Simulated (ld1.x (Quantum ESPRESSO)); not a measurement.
# Pt: generating and testing a TM potential

Do these settings give a usable potential? It is generated, then checked for transferability, scattering, ghosts and hardness.

Method: ld1.x (Quantum ESPRESSO) 7.5, PBE, scalar-relativistic.

**1. Starting point**

The settings as typed:

| Property | Result |
| --- | --- |
| element | platinum (Pt, Z = 78) |
| type | norm-conserving Troullier–Martins (Kleinman–Bylander form) |
| frozen core | [Xe] 4f14 |
| valence charge | 10 |
| reference configuration | 5d9 6s1 6p0 |
| partial waves | 6s (bound): rc 2.35 bohr; 6p (bound, empty): rc 3.35 bohr; 5f channel at -0.2 Ry: rc 3.50 bohr; 5d (bound): rc 1.70 bohr |
| local potential | the d channel |
| core correction | Bessel-smoothed model core inside 1.45 bohr |

An earlier all-electron run gives the scale for the radii.

All-electron outer shells of the reference configuration (PBE, scalar-relativistic, ld1.x):

```
shell  level (eV)  outermost node (bohr)  outermost maximum (bohr)
   4f      -70.08                      –                      0.38
   5p      -56.02                   0.53                      0.98
   5d       -6.14                   0.57                      1.26
   6s       -5.66                   1.14                      2.38
   6p       -0.84                   1.36                      3.69
```

**2. Generating the potential**

File Pt.in:

```
 &input
   title='Pt', zed=78., rel=1, dft='PBE', iswitch=3,
   config='[Xe] 4f14 5d9 5f-2 6s1 6p0',
   nld=4, rlderiv=3.80, eminld=-2.0, emaxld=5.0, deld=0.02
 /
 &inputp
   pseudotype=2, tm=.true., lloc=2,
   nlcc=.true., new_core_ps=.true., rcore=1.45,
   file_pseudopw='Pt.UPF', file_wfcaegen='ae.wfc', file_wfcncgen='nc.wfc', file_beta='beta', file_chi='chi'
 /
4
6S  1  0   1.00   0.00  2.35  2.35  0.0
6P  2  1   0.00   0.00  3.35  3.35  0.0
5F  4  3  -2.00  -0.20  3.50  3.50  0.0
5D  3  2   9.00   0.00  1.70  1.70  0.0
 &test
   configts(1)='5d9 6s1 6p0'
 /
```

The run is started by

```bash
ld1.x < Pt.in > Pt.out
```

The output, Pt.out (without the banner and most projector matrices):

```text
     Program LD1 v.7.5
     --------------------------- All-electron run ----------------------------

     Pt
     scalar relativistic calculation

     atomic number is 78.00
     dft =PBE   lsd =0 sic =0 latt =0  beta=0.20 tr2=1.0E-14
     Exchange-correlation= PBE
                           (   1   4   3   4   0   0   0)
     mesh =1277 r(mesh) =  98.81913 a.u. xmin = -7.00 dx = 0.01250
     1 Ry =  13.60569312 eV, c = 137.03599908

     n l     nl                  e(Ry)          e(Ha)          e(eV)
     1 0     1S 1( 2.00)     -5765.1789     -2882.5894    -78439.2542
     2 0     2S 1( 2.00)     -1012.7710      -506.3855    -13779.4512
     2 1     2P 1( 6.00)      -877.5779      -438.7889    -11940.0552
     3 0     3S 1( 2.00)      -237.8928      -118.9464     -3236.6959
     3 1     3P 1( 6.00)      -198.5305       -99.2653     -2701.1453
     4 0     4S 1( 2.00)       -51.1201       -25.5601      -695.5248
     4 1     4P 1( 6.00)       -38.2145       -19.1072      -519.9347
     3 2     3D 1(10.00)      -155.8883       -77.9441     -2120.9682
     5 0     5S 1( 2.00)        -7.4835        -3.7418      -101.8186
     5 1     5P 1( 6.00)        -4.1173        -2.0586       -56.0182
     4 2     4D 1(10.00)       -22.5518       -11.2759      -306.8335
     4 3     4F 1(14.00)        -5.1506        -2.5753       -70.0775
     5 2     5D 1( 9.00)        -0.4514        -0.2257        -6.1410
     6 0     6S 1( 1.00)        -0.4159        -0.2080        -5.6590
     6 1     6P 1( 0.00)        -0.0618        -0.0309        -0.8404

     final scf error:  8.4E-15 reached in  33 iterations

     Etot =  -36827.040744 Ry,  -18413.520372 Ha, -501057.414987 eV

     Ekin =   41083.472486 Ry,   20541.736243 Ha,  558969.119073 eV
     Encl =  -91527.342179 Ry,  -45763.671089 Ha,-1245292.930048 eV
     Eh   =   14325.193858 Ry,    7162.596929 Ha,  194904.191556 eV
     Exc  =    -708.364909 Ry,    -354.182454 Ha,   -9637.795568 eV

     normalization and overlap integrals

     s(1S/1S) =  1.000000  <r> =   0.0171  <r2> =    0.0004  r(max) =   0.0106
     s(2S/2S) =  1.000000  <r> =   0.0723  <r2> =    0.0062  r(max) =   0.0612
     s(2P/2P) =  1.000000  <r> =   0.0652  <r2> =    0.0052  r(max) =   0.0507
     s(3S/3S) =  1.000000  <r> =   0.1871  <r2> =    0.0400  r(max) =   0.1726
     s(3P/3P) =  1.000000  <r> =   0.1882  <r2> =    0.0411  r(max) =   0.1726
     s(4S/4S) =  1.000000  <r> =   0.4150  <r2> =    0.1944  r(max) =   0.3890
     s(4P/4P) =  1.000000  <r> =   0.4419  <r2> =    0.2219  r(max) =   0.4089
     s(3D/3D) =  1.000000  <r> =   0.1704  <r2> =    0.0340  r(max) =   0.1396
     s(5S/5S) =  1.000000  <r> =   0.9525  <r2> =    1.0184  r(max) =   0.8657
     s(5P/5P) =  1.000000  <r> =   1.1047  <r2> =    1.3824  r(max) =   0.9810
     s(4D/4D) =  1.000000  <r> =   0.4682  <r2> =    0.2534  r(max) =   0.4193
     s(4F/4F) =  1.000000  <r> =   0.5162  <r2> =    0.3247  r(max) =   0.3842
     s(5D/5D) =  1.000000  <r> =   1.6991  <r2> =    3.5189  r(max) =   1.2596
     s(6S/6S) =  1.000000  <r> =   2.9330  <r2> =    9.9362  r(max) =   2.3828
     s(6P/6P) =  1.000000  <r> =   5.0579  <r2> =   31.0052  r(max) =   3.6906

     ------------------------ End of All-electron run ------------------------

     --------------------- Generating NC pseudopotential ---------------------

      Generating local pot.: lloc=2, matching radius rcloc =   1.7000

      Computing core charge for nlcc:

       r > 1.46 : true rho core
      Core charge pseudized with two Bessel functions
      Integrated core pseudo-charge :  14.06

      Wfc   6S  rcut= 2.324  Using Troullier-Martins method

      Wfc   6P  rcut= 3.381  Using Troullier-Martins method

      Wfc   5F  rcut= 3.467  Using Troullier-Martins method

     ------------------- End of pseudopotential generation -------------------

     [... the all-electron block is printed once more ...]


     Computing logarithmic derivative in   3.80783
     Computing logarithmic derivative in   3.80783
     Computing the partial wave expansion
     R is outside the sphere for l=    0 j= 0.00
     R is outside the sphere for l=    1 j= 0.00
       no projector for channel:   2
     R is outside the sphere for l=    3 j= 0.00

     ---------------------- Testing the pseudopotential ----------------------

     Pt
     scalar relativistic calculation

     atomic number is 78.00   valence charge is 10.00
     dft =PBE   lsd =0 sic =0 latt =0  beta=0.20 tr2=1.0E-14
     mesh =1277 r(mesh) =  98.81913 xmin = -7.00 dx = 0.01250

     n l     nl             e AE (Ry)        e PS (Ry)    De AE-PS (Ry)
     3 2     5D   1( 9.00)       -0.45135       -0.45136        0.00000
     1 0     6S   1( 1.00)       -0.41593       -0.41593        0.00000
     2 1     6P   1( 0.00)       -0.06177       -0.06177       -0.00000

     eps = 9.6E-16  iter = 12

     Etot =  -36827.040744 Ry,  -18413.520372 Ha, -501057.414987 eV
     Etotps =   -79.201553 Ry,     -39.600777 Ha,   -1077.592025 eV

     Ekin =      40.806054 Ry,      20.403027 Ha,     555.194646 eV
     Encl =    -132.273952 Ry,     -66.136976 Ha,   -1799.678795 eV
     Ehrt =      50.398543 Ry,      25.199271 Ha,     685.707106 eV
     Ecxc =     -38.654255 Ry,     -19.327127 Ha,    -525.917928 eV
     (Ecc =     -25.796823 Ry,     -12.898412 Ha,    -350.983661 eV)
     Epseu=       0.522057 Ry,       0.261028 Ha,       7.102947 eV

     ---------------------- End of pseudopotential test ----------------------
```

It took 2.2 s on 1 thread of Neoverse-V1, shared host. This counts the later configuration tests of the new file too.

Partial waves on a coarse radial grid (AE all-electron, PS pseudo):

```
r (bohr)    6p AE   6p PS    6s AE   6s PS
   0.175  -0.0471  0.0020  -0.0886  0.0160
   0.350   0.1020  0.0081   0.1861  0.0343
   0.525  -0.0093  0.0183  -0.0929  0.0577
   0.700  -0.1330  0.0327  -0.2918  0.0894
   0.875  -0.1691  0.0516  -0.2624  0.1329
   1.050  -0.1349  0.0751  -0.1025  0.1914
   1.225  -0.0643  0.1032   0.0928  0.2659
   1.400   0.0182  0.1357   0.2722  0.3531
   1.575   0.0992  0.1723   0.4160  0.4444
   1.750   0.1726  0.2120   0.5211  0.5277
   1.925   0.2362  0.2532   0.5915  0.5922
   2.100   0.2897  0.2942   0.6331  0.6331
   2.275   0.3337  0.3328   0.6521  0.6521
   2.450   0.3694  0.3672   0.6539  0.6539
   2.625   0.3976  0.3960   0.6430  0.6430
   2.800   0.4194  0.4187   0.6228  0.6228
   2.975   0.4357  0.4355   0.5963  0.5963
   3.150   0.4473  0.4473   0.5658  0.5658
   3.325   0.4549  0.4549   0.5327  0.5327
   3.500   0.4592  0.4592   0.4986  0.4986
   3.675   0.4607  0.4607   0.4644  0.4644
   3.850   0.4598  0.4598   0.4307  0.4307
   4.025   0.4570  0.4570   0.3980  0.3980
   4.200   0.4525  0.4525   0.3668  0.3668
   4.375   0.4467  0.4467   0.3371  0.3371
   4.550   0.4398  0.4398   0.3092  0.3092
```

(Part 1 of 2 ends here.)
